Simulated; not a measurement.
# Si2P3: what a guessed cell relaxes into, part 3 of 3

The task: take a trial cell of Si2P3 to zero force and stress.

DFT PBE, scalar-relativistic, plane waves, PAW. The steps go on from the part before.

## (5) Full relaxation

The end of the coarse run is made exact in the group found at a tolerance of 0.06 Å and reduced to its primitive cell.

input.yaml reads:

```yaml
crystal:
  lattice:
    - [-2.3300310474, 2.3300310474, 3.6771636804]
    - [2.3300310474, -2.3300310474, 3.6771636804]
    - [2.3300310474, 2.3300310474, -3.6771636804]
  atoms:
    - { symbol: Si, position: [0.6642070586, 0.6642070586, 0.0] }
    - { symbol: Si, position: [0.3357929414, 0.3357929414, 0.0] }
    - { symbol: P, position: [0.0, 0.0, 0.0] }
    - { symbol: P, position: [0.5, 0.0, 0.5] }
    - { symbol: P, position: [0.0, 0.5, 0.5] }
basis:
  ecutwfc: 420
kpoints:
  mp_grid: { grid: [12, 12, 12] }
hamiltonian:
  xc: pbe
scf:
  occupations: { method: gaussian, width: 0.1 }
output:
  forces: true
  stress: true
  eigenvalues: true
relax:
  adjacent_minimum: "off"
  f_tol: 0.01
  max_steps: 80
  cell: { stress_tol: 0.05 }
```

Started as:

```console
> dft run input.yaml --threads 1 --pin off --max-ram 2560MiB --backend cpu --events-out ev --progress --plain --runs-dir out
```

The log of the run:

```text
Warning: RAYON_NUM_THREADS=1 ignored (pool sized by the plan → 1); use --threads N
Engine: dft, aarch64-unknown-linux-gnu
Pseudopotentials: kind: paw
Pseudopotential: Si, paw, valence charge 4, recommended cutoff 420 eV (normal), Si.paw
Pseudopotential: P, paw, valence charge 5, recommended cutoff 420 eV (normal), P.paw
Functional definition: PBE
  parameter kappa = 0.804
  parameter beta = 0.06672455060314922
  exchange = pbe_x(kappa = kappa, mu = beta*pi^2/3)
  correlation = pbe_c(beta = beta)
Crystal: 5 atoms, lattice volume = 79.854 Å³
Basis set: ecut = 420 eV, 1557 PW (Γ), exchange–correlation on 72×72×72 points (8 copies of the dense FFT grid, shifted against one another)
Bands: 17, of which v1, the nominal top of the filled ones, is band 12 counted from 1 (11 counted from 0)
Symmetry: 16 space group operations
Space group: I4/mmm (ITA 139), of the structure as read, at distance tolerance 4.3e-5 Å
k-points: 163 of 1728
Non-local potential: Si, projectors of the file, l = 0: 2, l = 1: 2, l = 2: 2
Non-local potential: P, projectors of the file, l = 0: 2, l = 1: 2, l = 2: 2
PAW form: soft (Blöchl's): semilocal exchange-correlation on the pseudo side does not see the compensation charge
PAW one-centre angular grid: Si, 110 points (default); XC on 64 Gauss nodes
PAW one-centre angular grid: P, 110 points (default); XC on 64 Gauss nodes
Initial density: superposition of atomic densities (neutral atoms: chi_scale 0, normalization atom), corrected by the library's trained network
Initial wavefunctions: pseudopotential atomic-orbital guess
Functional: x = pbe(κ = 0.804, μ = 0.2195149727645171), c = pbe(β = 0.06672455060314922)
SCF iter   1: F=—  HF=-3536.595874 eV  |F-HF|=—  |Δ(HF+E_count)|=         —  Δρ=3.05e-3  dr2=1.43e-2  ethr=1.77e-3  ⟨swp⟩=6.9  Hψ=18015  notcnv=0
preconditioner: auto → Kerker (q_TF=auto, 2.217 Å⁻¹)  [metal: Δε(μ)=0.002 eV  Ē_g=8.655 eV  σ=0.100 eV  W_gap=0.01  n_scr=14 (ndim 8)  ℏωp=19.9 eV  f_vac=0.000  D(μ)=2.21/eV (n_scr^D=14)]
SCF iter   2: F=—  HF=-3536.594087 eV  |F-HF|=—  |Δ(HF+E_count)|=   1.79e-3  Δρ=1.63e-3  dr2=3.38e-3  ethr=6.24e-5  ⟨swp⟩=2.0  Hψ=4913  notcnv=0  defer=1
SCF iter   3: F=—  HF=-3536.593635 eV  |F-HF|=—  |Δ(HF+E_count)|=   4.53e-4  Δρ=2.78e-4  dr2=6.16e-5  ethr=1.47e-5  ⟨swp⟩=2.4  Hψ=3973  notcnv=0  defer=1
SCF iter   4: F=—  HF=-3536.593639 eV  |F-HF|=—  |Δ(HF+E_count)|=   4.61e-6  Δρ=5.76e-5  dr2=2.71e-6  ethr=2.68e-7  ⟨swp⟩=2.3  Hψ=4373  notcnv=0  defer=1
SCF iter   5: F=—  HF=-3536.593640 eV  |F-HF|=—  |Δ(HF+E_count)|=   3.28e-7  Δρ=1.40e-5  dr2=1.63e-7  ethr=1.18e-8  ⟨swp⟩=2.4  Hψ=4552  notcnv=0  defer=1
SCF iter   6: F=-3536.593640 eV  HF=-3536.593640 eV  |F-HF|=2.89e-9  |Δ(HF+E_count)|=   2.77e-8  Δρ=2.95e-6  dr2=8.48e-9  ethr=4.35e-10  ⟨swp⟩=9.1  Hψ=14699  notcnv=0
SCF 1 converged in 6 iterations: F = -3536.593640 eV  dr2 = 8.48e-9
relax step   1: F+E_penalty+E_count = -3536.59363965 eV  Δ(F+E_penalty+E_count) = +0.000e0 eV  max|allowed force component| = 2.134e-1 eV/Å  Δτ_max = 0.0000 Å  P = -0.601 GPa  Ω = 79.854 Å³  (6 SCF iters, dr2 threshold 1.00e-7 eV, accepted)
Crystal: 5 atoms, lattice volume = 79.488 Å³
Initial density: handed on by an earlier stage of this run
Initial wavefunctions: those handed on with the density
iter 1 solved again at ethr=8.00e-6 eV; its pass at ethr=3.10e-3 eV (dr2=1.84e-3 eV) is discarded
SCF iter   1: F=—  HF=-3536.611564 eV  |F-HF|=—  |Δ(HF+E_count)|=         —  Δρ=1.32e-3  dr2=1.95e-3  ethr=8.00e-6  ⟨swp⟩=2.0  Hψ=19523  notcnv=0
preconditioner: auto → Kerker (q_TF=auto, 2.219 Å⁻¹)  [metal: Δε(μ)=0.006 eV  Ē_g=8.679 eV  σ=0.100 eV  W_gap=0.04  n_scr=14 (ndim 8)  ℏωp=20.0 eV  f_vac=0.000  D(μ)=2.16/eV (n_scr^D=14)]
SCF iter   2: F=—  HF=-3536.611146 eV  |F-HF|=—  |Δ(HF+E_count)|=   4.18e-4  Δρ=7.29e-4  dr2=5.10e-4  ethr=8.00e-6  ⟨swp⟩=1.1  Hψ=2800  notcnv=0
SCF iter   3: F=—  HF=-3536.610995 eV  |F-HF|=—  |Δ(HF+E_count)|=   1.50e-4  Δρ=7.94e-5  dr2=4.65e-6  ethr=2.22e-6  ⟨swp⟩=2.4  Hψ=4183  notcnv=0
SCF iter   4: F=—  HF=-3536.610998 eV  |F-HF|=—  |Δ(HF+E_count)|=   2.17e-6  Δρ=1.84e-5  dr2=2.61e-7  ethr=2.17e-9  ⟨swp⟩=8.6  Hψ=15730  notcnv=0
SCF iter   5: F=-3536.610998 eV  HF=-3536.610998 eV  |F-HF|=8.77e-10  |Δ(HF+E_count)|=   5.19e-8  Δρ=3.01e-6  dr2=1.03e-8  ethr=1.13e-9  ⟨swp⟩=2.1  Hψ=9610  notcnv=0
SCF 2 converged in 5 iterations: F = -3536.610998 eV  dr2 = 1.03e-8
relax step   2: F+E_penalty+E_count = -3536.61099772 eV  Δ(F+E_penalty+E_count) = -1.736e-2 eV  max|allowed force component| = 1.106e-1 eV/Å  Δτ_max = 0.0079 Å  P = -0.293 GPa  Ω = 79.488 Å³  energy of the carried Pulay correction = +5.876e-5 eV  (5 SCF iters, dr2 threshold 5.00e-7 eV, accepted)
Crystal: 5 atoms, lattice volume = 79.112 Å³
Basis set: ecut = 420 eV, 1565 PW (Γ), exchange–correlation on 72×72×72 points (8 copies of the dense FFT grid, shifted against one another)
iter 1 solved again at ethr=5.40e-6 eV; its pass at ethr=3.10e-3 eV (dr2=1.24e-3 eV) is discarded
SCF iter   1: F=—  HF=-3536.616384 eV  |F-HF|=—  |Δ(HF+E_count)|=         —  Δρ=1.12e-3  dr2=1.37e-3  ethr=5.40e-6  ⟨swp⟩=2.1  Hψ=19524  notcnv=0
preconditioner: auto → Kerker (q_TF=auto, 2.221 Å⁻¹)  [metal: Δε(μ)=0.016 eV  Ē_g=8.711 eV  σ=0.100 eV  W_gap=0.09  n_scr=14 (ndim 8)  ℏωp=20.0 eV  f_vac=0.000  D(μ)=2.17/eV (n_scr^D=14)]
SCF iter   2: F=—  HF=-3536.616095 eV  |F-HF|=—  |Δ(HF+E_count)|=   2.90e-4  Δρ=6.20e-4  dr2=3.51e-4  ethr=5.40e-6  ⟨swp⟩=1.1  Hψ=2808  notcnv=0
SCF iter   3: F=—  HF=-3536.615997 eV  |F-HF|=—  |Δ(HF+E_count)|=   9.83e-5  Δρ=7.72e-5  dr2=4.44e-6  ethr=1.52e-6  ⟨swp⟩=2.5  Hψ=4246  notcnv=0
SCF iter   4: F=-3536.615996 eV  HF=-3536.615996 eV  |F-HF|=9.38e-9  |Δ(HF+E_count)|=   7.56e-7  Δρ=1.53e-5  dr2=1.80e-7  ethr=2.17e-9  ⟨swp⟩=8.4  Hψ=15365  notcnv=0
SCF 3 converged in 4 iterations: F = -3536.615996 eV  dr2 = 1.80e-7
relax step   3: F+E_penalty+E_count = -3536.61599583 eV  Δ(F+E_penalty+E_count) = -4.998e-3 eV  max|allowed force component| = 1.243e-2 eV/Å  Δτ_max = 0.0085 Å  P = +0.117 GPa  Ω = 79.112 Å³  energy of the carried Pulay correction = +1.195e-4 eV  (4 SCF iters, dr2 threshold 5.00e-7 eV, accepted)
Crystal: 5 atoms, lattice volume = 79.226 Å³
iter 1 solved again at ethr=5.42e-8 eV; its pass at ethr=3.10e-3 eV (dr2=1.25e-5 eV) is discarded
SCF iter   1: F=—  HF=-3536.616080 eV  |F-HF|=—  |Δ(HF+E_count)|=         —  Δρ=1.30e-4  dr2=1.58e-5  ethr=5.42e-8  ⟨swp⟩=3.0  Hψ=19012  notcnv=0
preconditioner: auto → Kerker (q_TF=auto, 2.220 Å⁻¹)  [metal: Δε(μ)=0.005 eV  Ē_g=8.701 eV  σ=0.100 eV  W_gap=0.03  n_scr=14 (ndim 8)  ℏωp=20.0 eV  f_vac=0.000  D(μ)=2.18/eV (n_scr^D=14)]
SCF iter   2: F=—  HF=-3536.616080 eV  |F-HF|=—  |Δ(HF+E_count)|=   1.89e-7  Δρ=7.16e-5  dr2=3.76e-6  ethr=5.42e-8  ⟨swp⟩=1.3  Hψ=3102  notcnv=0
SCF iter   3: F=-3536.616079 eV  HF=-3536.616079 eV  |F-HF|=1.16e-8  |Δ(HF+E_count)|=   8.01e-7  Δρ=1.01e-5  dr2=6.35e-8  ethr=4.42e-10  ⟨swp⟩=5.5  Hψ=15202  notcnv=0
SCF 4 converged in 3 iterations: F = -3536.616079 eV  dr2 = 6.35e-8
relax step   4: F+E_penalty+E_count = -3536.61607937 eV  Δ(F+E_penalty+E_count) = -8.354e-5 eV  max|allowed force component| = 1.499e-3 eV/Å  Δτ_max = 0.0010 Å  P = -0.011 GPa  Ω = 79.226 Å³  energy of the carried Pulay correction = +1.011e-4 eV  (3 SCF iters, dr2 threshold 1.02e-7 eV, accepted)
Initial wavefunctions: pseudopotential atomic-orbital guess (no wavefunctions were taken with the density)
iter 1 solved again at ethr=2.45e-7 eV; its pass at ethr=3.10e-3 eV (dr2=5.64e-5 eV) is discarded
SCF iter   1: F=—  HF=-3536.616015 eV  |F-HF|=—  |Δ(HF+E_count)|=         —  Δρ=1.74e-5  dr2=8.06e-8  ethr=2.45e-7  ⟨swp⟩=3.6  Hψ=26317  notcnv=0
preconditioner: auto → Kerker (q_TF=auto, 2.220 Å⁻¹)  [metal: Δε(μ)=0.014 eV  Ē_g=8.702 eV  σ=0.100 eV  W_gap=0.08  n_scr=14 (ndim 8)  ℏωp=20.0 eV  f_vac=0.000  D(μ)=2.18/eV (n_scr^D=14)]
SCF iter   2: F=—  HF=-3536.616019 eV  |F-HF|=—  |Δ(HF+E_count)|=   3.56e-6  Δρ=9.60e-6  dr2=2.75e-8  ethr=3.50e-10  ⟨swp⟩=2.6  Hψ=4581  notcnv=0
SCF iter   3: F=—  HF=-3536.616019 eV  |F-HF|=—  |Δ(HF+E_count)|=   5.09e-8  Δρ=8.58e-7  dr2=7.67e-10  ethr=1.20e-10  ⟨swp⟩=2.3  Hψ=4705  notcnv=0
SCF iter   4: F=—  HF=-3536.616019 eV  |F-HF|=—  |Δ(HF+E_count)|=  8.55e-11  Δρ=3.15e-7  dr2=1.02e-10  ethr=3.33e-12  ⟨swp⟩=2.7  Hψ=4360  notcnv=0
SCF iter   5: F=-3536.616019 eV  HF=-3536.616019 eV  |F-HF|=9.09e-13  |Δ(HF+E_count)|=  2.64e-11  Δρ=5.90e-8  dr2=2.98e-12  ethr=1.00e-12  ⟨swp⟩=7.1  Hψ=12871  notcnv=0
SCF 5 converged in 5 iterations: F = -3536.616019 eV  dr2 = 2.98e-12
relax step   5: F+E_penalty+E_count = -3536.61601899 eV  Δ(F+E_penalty+E_count) = +6.038e-5 eV  max|allowed force component| = 1.494e-3 eV/Å  Δτ_max = 0.0000 Å  P = -0.012 GPa  Ω = 79.226 Å³  stress off target by 1.94e-2 GPa  SCF on the basis re-selected at this cell (its energy is not comparable with the rows above)  (5 SCF iters)
basis re-selected at this cell: Δ(F+E_penalty+E_count) = +6.038e-5 eV, ΔP = -0.002 GPa vs the last step (what re-selecting the basis moved, of the pressure what is left beyond the Pulay correction that the steps carried, after the strain that the cell walked since its last selection, with what the two solves' SCF thresholds leave and, on support functions, any second-order correction that the steps lacked; it is no measure of the basis error at this ecutwfc). This SCF's stress stands 1.94e-2 GPa from its target on what of the cell is left free (relax.cell.stress_tol is 5.00e-2 GPa) and its largest allowed force component is 1.49e-3 eV/Å (relax.f_tol is 1.00e-2 eV/Å): within both
SCF converged after 5 iterations
Free energy (F): -3536.616019 eV
Harris-Foulkes:  -3536.616019 eV  (|F-HF|=9.09e-13)
Internal energy: -3536.605140 eV  (E = F + TS)
E sigma→0 (E₀):  -3536.610580 eV
Entropy (-TS):   -0.010879 eV (-2.176 meV/atom)
Fermi energy:    9.518930 eV
--- Per-component energies (eV) ---
  E_band       = 77.617157
  E_kinetic    = 293.987778
  E_local      = -147.740247  (includes V_loc(G=0)·N_el)
  E_nonlocal   = 150.925136
  E_hartree    = 42.545708
  E_xc         = -296.834906
  E_vxc        = -278.647818  (∫ρ·V_xc dr)
  E_paw        = -2731.840232  (= ΣΔE_a)
  E_vpaw       = -25.999142  (= ΣTr[D̂ρ^β])
  E_aug_tail   = 0.000025  (compensation charges beyond the density's cutoff)
  E_ewald      = -847.648401
  E_smearing   = -0.010879  (= −TS)
  E_closure    = 0.000000  (closes the sum)
  Σ components = -3536.616019   (vs F -3536.616019, Δ=0.00e0)
--- Forces (eV/Å), atoms counted from 1 ---
  atom   1  Si     0.00000000    -0.00000000    -0.00149401
  atom   2  Si     0.00000000    -0.00000000     0.00149401
  atom   3  P     -0.00000000     0.00000000     0.00000000
  atom   4  P      0.00000000     0.00000000     0.00000000
  atom   5  P      0.00000000     0.00000000    -0.00000000
  max |Σ_I F_I| component: 9.71e-17 eV/Å
--- Stress (GPa, compression-positive) ---
       -0.019362       0.000000       0.000000
        0.000000      -0.019362       0.000000
        0.000000      -0.000000       0.001872
  P = ⅓ Tr σ = -0.0123 GPa (-0.123 kbar)
--- Band table (eV; the first three rows and the last of 163) ---
  k-point 0: bands = ["-6.0115", "0.2568", "1.0126", "2.4347", "2.4347", "3.7810", "4.9558", "5.0102", "6.2985", "6.2985", "6.9781", "7.7108", "7.7108", "7.9077", "11.3847", "14.6298", "16.4575"]
  k-point 1: bands = ["-5.9233", "-0.0813", "0.5291", "2.9281", "3.0560", "3.6006", "4.3602", "5.0813", "6.1752", "6.3125", "6.3932", "8.0519", "8.4384", "8.5411", "11.9190", "14.1829", "15.7135"]
  k-point 2: bands = ["-5.6600", "-0.6807", "-0.1942", "2.9484", "3.1923", "3.9846", "4.3141", "5.3191", "5.5434", "6.3123", "6.6818", "8.8877", "9.1442", "9.8000", "13.1965", "13.3603", "14.2734"]
  k-point 162: bands = ["-5.1450", "-0.2700", "-0.2306", "-0.2259", "1.6937", "1.6937", "6.7617", "6.7617", "7.3936", "8.9560", "9.7026", "10.1023", "11.6675", "11.7491", "11.7491", "12.5051", "13.4061"]
--- Relaxed structure (4 steps of the walk, 4 accepted, 1 SCFs on fresh bases) ---
  F+E_penalty+E_count = -3536.61601899 eV   max|allowed force component| = 1.494e-3 eV/Å   (the final SCF, on the basis selected at the relaxed cell)
  cell:  # Å, volume = 79.2256 Å³
    - [-2.3053828741420572, 2.3053828741420572, 3.726655603869679]
    - [2.3053828741420572, -2.3053828741420572, 3.726655603869679]
    - [2.3053828741420572, 2.3053828741420572, -3.726655603869679]
  atoms:
    - { symbol: Si, position: [0.6662931263372056, 0.6662931263372056, 5.074218514998202e-35] }
    - { symbol: Si, position: [0.3337068736627943, 0.3337068736627943, 3.8172358895099424e-36] }
    - { symbol: P, position: [-7.463119169318581e-36, 6.210775399699888e-36, -4.3152680263266084e-35] }
    - { symbol: P, position: [0.5, 4.657070595851145e-35, 0.5] }
    - { symbol: P, position: [-8.950896087045979e-36, 0.5, 0.5] }
```

Wall time 71 s (1 thread of Arm Neoverse V2, shared host); peak memory 0.49 GiB.

Step by step:

```csv
step,energy from step 1 (eV/cell),largest force component (eV/Å),pressure (GPa),volume (Å³)
1,0.0000,0.2134,-0.60,79.85
2,-0.0174,0.1106,-0.29,79.49
3,-0.0224,0.0124,0.12,79.11
4,-0.0224,0.0015,-0.01,79.23
5,-0.0224,0.0015,-0.01,79.23
```

Step 1 is the start. Step 5 repeats the geometry before it on a plane-wave basis chosen anew for that cell, so its energy need not be comparable with the rows above.

Lengths and angles in the start's conventional setting:

|  | before | after | change |
| --- | --- | --- | --- |
| a (Å) | 4.660 | 4.611 | -1.1 % |
| b (Å) | 4.660 | 4.611 | -1.1 % |
| c (Å) | 7.354 | 7.453 | +1.3 % |
| volume (Å³/atom) | 15.97 | 15.85 | -0.8 % |
| shortest distance (Å) | 2.330 | 2.305 | -1.1 % |
| space group (0.01 Å) | I4/mmm | I4/mmm | same |

Forces and stress were held to the start's 16 operations: a distortion of lower symmetry was not tested.

## (6) Results

What follows sums up all 3 parts. Changes of volume or cell count from the first structure of part 1.

| quantity | value |
| --- | --- |
| symmetry at the end (tolerance 0.05 Å) | space group I4/mmm (No. 139) |
| conventional cell | a = 4.611 Å, b = 4.611 Å, c = 7.453 Å, α = 90.00°, β = 90.00°, γ = 90.00° |
| volume | 15.85 Å³/atom |
| energy over the elements, black P | +0.41 eV/atom |
| gap on the mesh | none (metal) |

The space group I4/mmm (No. 139) is kept, and the volume per atom shrinks by 12.1 % from the first guess. The formation energy is positive, so the separate elements lie lower. No finished test with a distortion of lower symmetry is shown, so the end may be a saddle point.
